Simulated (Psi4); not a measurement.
# AlGeH4Cl (SMILES [Cl][AlH][GeH3]) at PBE/def2-SVP

Aim: the vertical singlet–triplet gap of AlGeH4Cl at PBE/def2-SVP, from 2 runs. 

The calculation is run with Psi4 1.11.

**1. The structure to begin with**

The species is AlGeH4Cl (7 atoms), meant as a singlet with charge 0. SMILES: `[Cl][AlH][GeH3]`. Geometry: relaxed at PBE0-D4/def2-TZVP.

Bond lengths: Cl1–Al2 2.102 Å, Al2–Ge3 2.467 Å, Al2–H4 1.580 Å, Ge3–H5 1.540 Å, Ge3–H6 1.540 Å, Ge3–H7 1.540 Å. Angles: Cl1–Al2–Ge3 116.8°, Cl1–Al2–H4 116.5°, Ge3–Al2–H4 126.7°, Al2–Ge3–H5 111.0°, Al2–Ge3–H6 111.0°, Al2–Ge3–H7 112.3°, H5–Ge3–H6 107.2°, H5–Ge3–H7 107.6°, H6–Ge3–H7 107.6°.

**2. The energy at PBE/def2-SVP**

input.inp

```
memory 1.6 GB

molecule m {
  0 1
  Cl    -2.499300    -1.527200    -0.126900
  Al    -0.425400    -1.314700     0.144500
  Ge     0.501100     0.959800    -0.093300
  H      0.379500    -2.632000     0.480000
  H      0.225700     1.522500    -1.499900
  H     -0.144000     1.926400     0.916800
  H      2.023700     0.997300     0.133100
  symmetry c1
  no_reorient
  no_com
}

set globals {
  puream               true
  e_convergence        1e-09
  d_convergence        1e-08
  scf_type             pk
  dft_radial_points    99
  dft_spherical_points 590
}

e_tot, wfn = energy("pbe/def2-SVP", return_wfn=True)
oeprop(wfn, "MULLIKEN_CHARGES", "WIBERG_LOWDIN_INDICES", "MAYER_INDICES", title="PBE")
```

Run with:

```sh
$ psi4 -n 1 input.inp input.out
```

input.out:

```text
[...]
  Running in c1 symmetry.
[...]
  Nuclear repulsion =  276.638620203239896
[...]
  Multiplicity = 1
[...]
  Nalpha       = 33
  Nbeta        = 33
[...]
    Number of basis functions: 88
[...]
   @RKS iter   1: -2779.24914841269720   -1.49935e+00   2.88615e-02 DIIS/ADIIS
[...]
   @RKS iter  13: -2780.95555921212053    4.54747e-13   2.66004e-09 DIIS
[...]
    Orbital Energies [Eh]
    ---------------------
    Doubly Occupied:
       1A   -397.012030     2A   -100.629937     3A    -55.412116
       4A    -49.146488     5A    -43.773081     6A    -43.773064
       7A    -43.773014     8A     -9.166361     9A     -6.992727
      10A     -6.989086    11A     -6.987625    12A     -5.965150
      13A     -4.182459    14A     -4.182342    15A     -4.182241
      16A     -3.967426    17A     -2.578138    18A     -2.572002
      19A     -2.568466    20A     -1.088683    21A     -1.088549
      22A     -1.086898    23A     -1.086058    24A     -1.086024
      25A     -0.735577    26A     -0.504816    27A     -0.385072
      28A     -0.317068    29A     -0.309021    30A     -0.301540
      31A     -0.293841    32A     -0.293269    33A     -0.242834
[...]
  @RKS Final Energy: -2780.95555921212053
   => Energetics <=
    Nuclear Repulsion Energy =            276.6386202032398955
    One-Electron Energy =               -4420.8100181479239836
    Two-Electron Energy =                1489.9584643469536331
    DFT Exchange-Correlation Energy =    -126.7426256143901071
    Empirical Dispersion Energy =           0.0000000000000000
    VV10 Nonlocal Energy =                  0.0000000000000000
    Total Energy =                      -2780.9555592121205336
[...]
 Multipole Moments:
 ------------------------------------------------------------------------------------
     Multipole            Electronic (a.u.)      Nuclear  (a.u.)        Total (a.u.)
 ------------------------------------------------------------------------------------
 L = 1.  Multiply by 2.5417464519 to convert [e a0] to [Debye]
 Dipole X            :         56.1013845          -55.7435192            0.3578653
 Dipole Y            :         19.9220929          -19.8906903            0.0314026
 Dipole Z            :          6.1600123           -6.1121302            0.0478821
 Magnitude           :                                                    0.3624174
[...]
  Mulliken Charges: (a.u.)
   Center  Symbol    Alpha    Beta     Spin     Total
       1    CL     8.61706  8.61706  0.00000 -0.23412
       2    AL     6.24807  6.24807  0.00000  0.50386
       3    GE    16.02916 16.02916  0.00000 -0.05833
       4     H     0.55959  0.55959  0.00000 -0.11918
       5     H     0.51407  0.51407  0.00000 -0.02815
       6     H     0.51406  0.51406  0.00000 -0.02812
       7     H     0.51798  0.51798  0.00000 -0.03596
   Total alpha = 33.00000, Total beta = 33.00000, Total charge = -0.00000
  Mayer Bond Indices:
[...]
```

Wall time 17 s (1 thread of Intel Xeon Platinum 8259CL at 2.50GHz (Skylake/Cascade Lake), shared host); peak memory 1 GiB.

**3. The triplet, same level**

run.py

```python
import psi4

psi4.set_memory(1600000000)
psi4.set_num_threads(1)
psi4.set_output_file('psi4.out', False)

m = psi4.geometry("""
0 3
Cl    -4.72299250    -2.88598974    -0.23980625
Al    -0.80388949    -2.48442294     0.27306543
Ge     0.94694176     1.81375913    -0.17631145
H      0.71715106    -4.97375916     0.90706854
H      0.42651119     2.87710802    -2.83440021
H     -0.27212056     3.64036841     1.73250091
H      3.82423876     1.88462386     0.25152255
units bohr
symmetry c1
""")

psi4.set_options({
    'basis': 'def2-SVP',
    'reference': 'uks',
    'puream': True,
    'e_convergence': 1e-09,
    'd_convergence': 1e-08,
    'scf_type': 'pk',
    'dft_radial_points': 99,
    'dft_spherical_points': 590,
    'maxiter': 100,
})

e, wfn = psi4.energy("pbe", return_wfn=True)
psi4.oeprop(wfn, "MULLIKEN_CHARGES", "WIBERG_LOWDIN_INDICES", "LOWDIN_CHARGES")
print(f'pbe energy: {e:.10f} Eh')
```

Run with:

```sh
$ python run.py
```

psi4.out:

```text
[...]
  Running in c1 symmetry.
[...]
  Nuclear repulsion =  276.638620393276597
[...]
  Multiplicity = 3
[...]
  Nalpha       = 34
  Nbeta        = 32
[...]
    Number of basis functions: 88
[...]
   @UKS iter   1: -2778.88778566923565   -1.13799e+00   2.92226e-02 DIIS/ADIIS
[...]
   @UKS iter  17: -2780.81769658087296   -3.18323e-12   1.80690e-09 DIIS
[...]
   @S^2 Observed:                2.002062309E+00
[...]
    Orbital Energies [Eh]
    ---------------------
    Alpha Occupied:
       1A   -397.056105     2A   -100.639932     3A    -55.394977
       4A    -49.189384     5A    -43.817460     6A    -43.815628
       7A    -43.815333     8A     -9.175915     9A     -7.002458
      10A     -7.000146    11A     -6.996405    12A     -6.009130
      13A     -4.230460    14A     -4.224729    15A     -4.223921
      16A     -3.953405    17A     -2.560350    18A     -2.559088
      19A     -2.557479    20A     -1.134607    21A     -1.133474
      22A     -1.132740    23A     -1.128011    24A     -1.127874
      25A     -0.743894    26A     -0.542280    27A     -0.397689
      28A     -0.341006    29A     -0.335227    30A     -0.324529
      31A     -0.313493    32A     -0.296134    33A     -0.279162
      34A     -0.114489
[...]
  @UKS Final Energy: -2780.81769658087296
   => Energetics <=
    Nuclear Repulsion Energy =            276.6386203932765966
    One-Electron Energy =               -4419.3183829635672737
    Two-Electron Energy =                1488.5516281572672597
    DFT Exchange-Correlation Energy =    -126.6895621678488908
    Empirical Dispersion Energy =           0.0000000000000000
    VV10 Nonlocal Energy =                  0.0000000000000000
    Total Energy =                      -2780.8176965808729619
[...]
 Multipole Moments:
 ------------------------------------------------------------------------------------
     Multipole            Electronic (a.u.)      Nuclear  (a.u.)        Total (a.u.)
 ------------------------------------------------------------------------------------
 L = 1.  Multiply by 2.5417464519 to convert [e a0] to [Debye]
 Dipole X            :          3.4242423           -2.8520298            0.5722125
 Dipole Y            :          6.1956618           -5.5384973            0.6571645
 Dipole Z            :         -0.5138081            0.4896396           -0.0241685
 Magnitude           :                                                    0.8717089
[...]
  Mulliken Charges: (a.u.)
   Center  Symbol    Alpha    Beta     Spin     Total
       1    CL     8.68948  8.47787  0.21161 -0.16735
       2    AL     6.92381  5.96370  0.96011  0.11248
       3    GE    16.20509 15.69618  0.50891  0.09873
       4     H     0.60115  0.41903  0.18212 -0.02018
       5     H     0.53510  0.47416  0.06095 -0.00926
       6     H     0.53475  0.47443  0.06032 -0.00918
       7     H     0.51061  0.49463  0.01598 -0.00524
   Total alpha = 34.00000, Total beta = 32.00000, Total charge =  0.00000
  Lowdin Charges: (a.u.)
[...]
```

Standard output:

```text
pbe energy: -2780.8176965809 Eh
```

It took 30 s on 1 thread of Intel Xeon Platinum 8259CL at 2.50GHz (Skylake/Cascade Lake), shared host; peak memory 1 GiB.

**4. Results**

At PBE/def2-SVP:

```
                                        quantity           value
                           singlet: total energy  -2780.95556 Eh
                          singlet: dipole moment          0.92 D
                            singlet: HOMO energy        -6.61 eV
                            singlet: LUMO energy        -2.62 eV
                          singlet: HOMO–LUMO gap         3.99 eV
                           triplet: total energy  -2780.81770 Eh
                          triplet: dipole moment          2.22 D
     triplet: HOMO energy (highest over α and β)        -3.12 eV
                                   triplet: ⟨S²⟩           2.002
vertical energy of the triplet above the singlet        3.751 eV
```

In words: At this shape the triplet lies 3.75 eV (87 kcal/mol) above the singlet. Mulliken charges (singlet) run from -0.23 on Cl1 to +0.50 on Al2.
